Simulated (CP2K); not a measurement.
# C2H4Cl2Si (SMILES Cl[Si]1(Cl)CC1): PM6

What is the vertical electron affinity of C2H4Cl2Si at PM6? 

The calculation is run with CP2K 2026.2.

## Step 1: Starting point

C2H4Cl2Si: 9 atoms, total charge 0, spin state singlet. SMILES: `Cl[Si]1(Cl)CC1`. The coordinates come from a GFN2-xTB relaxation.

Bond lengths: Cl1–Si2 2.008 Å, Si2–Cl3 2.010 Å, Si2–C4 1.878 Å, Si2–C5 1.877 Å, C4–C5 1.558 Å, C4–H6 1.081 Å, C4–H7 1.080 Å, C5–H8 1.081 Å, C5–H9 1.081 Å. Some angles: Cl1–Si2–Cl3 111.5°, Cl1–Si2–C4 120.8°, Cl1–Si2–C5 121.0°, Cl3–Si2–C4 120.8°, Cl3–Si2–C5 120.6°, C4–Si2–C5 49.0°, Si2–C4–C5 65.5°, Si2–C5–C4 65.5°, Si2–C4–H6 121.0°, Si2–C4–H7 120.8°.

## Step 2: Energy and forces at PM6

qs.inp

```
&FORCE_EVAL
 METHOD Quickstep
 &DFT
  CHARGE 0
  MULTIPLICITY 1
  &QS
   METHOD PM6
   EPS_DEFAULT 1.0E-10
   &SE
    &COULOMB
     CUTOFF [angstrom] 50
     RC_RANGE [angstrom] 0
    &END COULOMB
    &EXCHANGE
     CUTOFF [angstrom] 50
     RC_RANGE [angstrom] 0
    &END EXCHANGE
   &END SE
  &END QS
  &POISSON
   PERIODIC NONE
   POISSON_SOLVER ANALYTIC
  &END POISSON
  &SCF
   SCF_GUESS ATOMIC
   EPS_SCF 1.0E-06
   MAX_SCF 100
   &DIAGONALIZATION
    ALGORITHM STANDARD
   &END DIAGONALIZATION
   &MIXING
    METHOD DIRECT_P_MIXING
    ALPHA 0.4
   &END MIXING
  &END SCF
  &PRINT
   &MOMENTS
    PERIODIC F
    REFERENCE COM
    MAX_MOMENT 1
   &END MOMENTS
   &MO ON
    ENERGIES T
    OCCUPATION_NUMBERS T
    NDIGITS 6
    &EACH
     QS_SCF 0
    &END EACH
    ADD_LAST NUMERIC
   &END MO
   &HIRSHFELD OFF
   &END HIRSHFELD
  &END PRINT
 &END DFT
 &SUBSYS
  &CELL
   ABC [angstrom] 20 20.1 19
   PERIODIC NONE
  &END CELL
  &COORD
   UNIT bohr
   Cl     0.4479029    -4.5237020    -2.5330834
   Si     1.1122550    -1.6715383    -0.1190905
   Cl     4.1512181    -2.3642364     2.0501639
   C      0.1844940     1.6541340    -0.9360569
   C     -1.5336828     0.3648683     1.0761801
   H      1.2779462     3.2443952    -0.2687946
   H     -0.7173967     2.0810231    -2.7173317
   H     -3.4649640     0.0325978     0.5016467
   H     -1.4577536     1.1824583     2.9463665
  &END COORD
  &TOPOLOGY
   &CENTER_COORDINATES
   &END CENTER_COORDINATES
  &END TOPOLOGY
 &END SUBSYS
 &PRINT
  &FORCES ON
  &END FORCES
 &END PRINT
&END FORCE_EVAL
&GLOBAL
 PROJECT qs
 RUN_TYPE ENERGY_FORCE
 PRINT_LEVEL MEDIUM
&END GLOBAL
```

Run with:

```
$ OMP_NUM_THREADS=1 cp2k.psmp qs.inp > qs.out
```

The log of the run:

```text
CP2K| version string:                                       CP2K version 2026.2
[...]
 GLOBAL| Method name                                                        CP2K
[...]
 GLOBAL| Run type                                                   ENERGY_FORCE
[...]
                             - Atoms:                                          9
[...]
                             - Spherical basis functions:                     39
[...]
 Number of electrons:                                                         30
[...]
     1 P_Mix/Diag. 0.40E+00    0.0     0.76402739       -27.0074457485 -2.70E+01
[...]
    18 DIIS/Diag.  0.12E-06    0.0     0.00000030       -32.4506380907 -1.03E-11
  *** SCF run converged in    18 steps ***
  Core-core repulsion energy [eV]:                           1817.33034237211928
  Core Hamiltonian energy [eV]:                             -1401.51226791246859
  Two-electron integral energy [eV]:                        -2597.68968786957112
  Electronic energy [eV]:                                   -2700.35711184725415
  Total energy [eV]:                                         -883.02676947513498
  Atomic reference energy [eV]:                               880.71090484367198
  Heat of formation [kcal/mol]:                               -53.40511133733199
[...]
 SE_DIPOLE| Moment [Debye]         -0.01591395       0.04107186       0.00741345
 SE_DIPOLE| Derivative [a.u.]       0.00000000       0.00000000       0.00000000
 ENERGY| Total FORCE_EVAL ( QS ) energy [hartree]            -32.450638090660334
 FORCES| Atomic forces [hartree/bohr]
 FORCES|   Atom     x               y               z               |f|
 FORCES|      1  3.38265605E-05  1.90728875E-03  1.31814234E-03   2.31870521E-03
 FORCES|      2 -2.38182870E-02  3.63628370E-02  2.69817435E-03   4.35528054E-02
 FORCES|      3 -2.09689861E-03  7.90569097E-04 -1.31848559E-03   2.60007452E-03
 FORCES|      4  1.90808478E-02 -2.73497402E-02 -2.55100990E-03   3.34453987E-02
 FORCES|      5  1.75977454E-02 -2.79294844E-02 -1.20413024E-03   3.30331147E-02
 FORCES|      6  2.44098105E-03  7.50980391E-03 -1.84455166E-04   7.89870667E-03
 FORCES|      7 -2.26023372E-03  4.87040554E-03 -5.97014021E-03   8.02945083E-03
 FORCES|      8 -7.73743286E-03  5.70453457E-04  7.18646901E-04   7.79164538E-03
 FORCES|      9 -3.24054853E-03  3.26786683E-03  6.49325751E-03   7.95880025E-03
 FORCES| Sum     0.00000000E+00 -1.80411242E-16 -4.30211422E-16
 FORCES| Total atomic force                                       4.66508396E-16
[...]
```

Run time: 0.22 s. Hardware: 1 thread of Arm Neoverse V2, shared host.

## Step 3: The doublet anion at the same level

qs.inp

```
&global
   project_name qs
   run_type ENERGY_FORCE
   print_level MEDIUM
&end global
&force_eval
   method Quickstep
   &dft
      charge -1
      multiplicity 2
      uks T
      &qs
         method PM6
         eps_default 1.0E-10
         &se
            &coulomb
               cutoff [angstrom] 50
               rc_range [angstrom] 0
            &end coulomb
            &exchange
               cutoff [angstrom] 50
               rc_range [angstrom] 0
            &end exchange
         &end se
      &end qs
      &poisson
         periodic NONE
         poisson_solver ANALYTIC
      &end poisson
      &scf
         scf_guess ATOMIC
         eps_scf 1.0E-06
         max_scf 150
         &diagonalization
            algorithm STANDARD
         &end diagonalization
         &mixing
            method DIRECT_P_MIXING
            alpha 0.4
         &end mixing
      &end scf
      &print
         &moments
            periodic F
            reference COM
            max_moment 1
         &end moments
         &mo ON
            energies T
            occupation_numbers T
            ndigits 6
            &each
               qs_scf 0
            &end each
            add_last NUMERIC
         &end mo
         &hirshfeld OFF
         &end hirshfeld
      &end print
   &end dft
   &subsys
      &cell
         abc 20 20.1 19
         periodic NONE
      &end cell
      &coord
         UNIT bohr
         Cl     0.4479029    -4.5237020    -2.5330834
         Si     1.1122550    -1.6715383    -0.1190905
         Cl     4.1512181    -2.3642364     2.0501639
         C      0.1844940     1.6541340    -0.9360569
         C     -1.5336828     0.3648683     1.0761801
         H      1.2779462     3.2443952    -0.2687946
         H     -0.7173967     2.0810231    -2.7173317
         H     -3.4649640     0.0325978     0.5016467
         H     -1.4577536     1.1824583     2.9463665
      &end coord
      &topology
         &center_coordinates
         &end center_coordinates
      &end topology
   &end subsys
   &print
      &forces ON
      &end forces
   &end print
&end force_eval
```

Run with:

```
$ OMP_NUM_THREADS=1 cp2k.psmp -i qs.inp > qs.out 2>&1
```

The log of the run:

```text
CP2K| version string:                                       CP2K version 2026.2
[...]
 GLOBAL| Method name                                                        CP2K
[...]
 GLOBAL| Run type                                                   ENERGY_FORCE
[...]
                             - Atoms:                                          9
[...]
                             - Spherical basis functions:                     39
[...]
 Number of electrons:                                                         16
[...]
     1 P_Mix/Diag. 0.40E+00    0.0     0.45557179       -26.2402290016 -2.62E+01
[...]
    18 DIIS/Diag.  0.47E-06    0.0     0.00000065       -32.4993980149 -5.47E-11
  *** SCF run converged in    18 steps ***
  Core-core repulsion energy [eV]:                           1817.33034237211928
  Core Hamiltonian energy [eV]:                             -1428.75430880669524
  Two-electron integral energy [eV]:                        -2545.85925611001767
  Electronic energy [eV]:                                   -2701.68393686170384
  Total energy [eV]:                                         -884.35359448958468
  Atomic reference energy [eV]:                               880.71090484367198
  Heat of formation [kcal/mol]:                               -84.00242547182992
[...]
 SE_DIPOLE| Moment [Debye]          0.07638366      -0.11140611      -0.00686108
 SE_DIPOLE| Derivative [a.u.]       0.00000000       0.00000000       0.00000000
 ENERGY| Total FORCE_EVAL ( QS ) energy [hartree]            -32.499398014873165
 FORCES| Atomic forces [hartree/bohr]
 FORCES|   Atom     x               y               z               |f|
 FORCES|      1 -6.35981148E-03 -1.04967050E-02 -1.22426928E-02   1.73352688E-02
 FORCES|      2 -2.08974284E-03  3.23531974E-03  1.39479426E-04   3.85405935E-03
 FORCES|      3  1.28691039E-02  7.32911312E-04  1.15313322E-02   1.72951616E-02
 FORCES|      4  2.23601752E-03 -2.52563945E-03 -5.29515954E-04   3.41453015E-03
 FORCES|      5  1.20782338E-03 -2.75162968E-03  3.63787976E-04   3.02698611E-03
 FORCES|      6  1.15018266E-03  5.04516631E-03 -2.21062370E-05   5.17466056E-03
 FORCES|      7 -1.76678737E-03  3.43043357E-03 -3.63239560E-03   5.29940656E-03
 FORCES|      8 -4.98042857E-03  8.15147427E-04  3.95997463E-04   5.06220782E-03
 FORCES|      9 -2.26635720E-03  2.51499577E-03  3.99611360E-03   5.23741373E-03
 FORCES| Sum     3.05311332E-16 -3.55618313E-16 -1.80411242E-16
 FORCES| Total atomic force                                       5.02222669E-16
[...]
```

Run time: 0.24 s. Hardware: 1 thread of Arm Neoverse V2, shared host.

## Step 4: Outcome

At PM6:

| quantity | value |
| --- | --- |
| singlet C2H4Cl2Si: total energy | -32.45064 Eh |
| singlet C2H4Cl2Si: dipole moment | 0.04 D |
| singlet C2H4Cl2Si: HOMO energy | -8.99 eV |
| singlet C2H4Cl2Si: heat of formation at this unrelaxed shape | -53.4 kcal/mol |
| singlet C2H4Cl2Si: largest force on an atom | 2.240 eV/Å |
| doublet anion: total energy | -32.49940 Eh |
| doublet anion: HOMO energy (highest over α and β) | -1.51 eV |
| doublet anion: heat of formation at this unrelaxed shape | -84.0 kcal/mol |
| doublet anion: largest force on an atom | 0.891 eV/Å |
| vertical electron affinity (to the doublet anion) | 1.327 eV |

**Reading.** At fixed nuclei the extra electron is bound by 1.33 eV (128 kJ/mol). The largest force (singlet C2H4Cl2Si) is 2.24 eV/Å: the shape isn't a stationary point for this species at this level. A minimal valence basis can't be trusted even for the sign of an electron affinity.
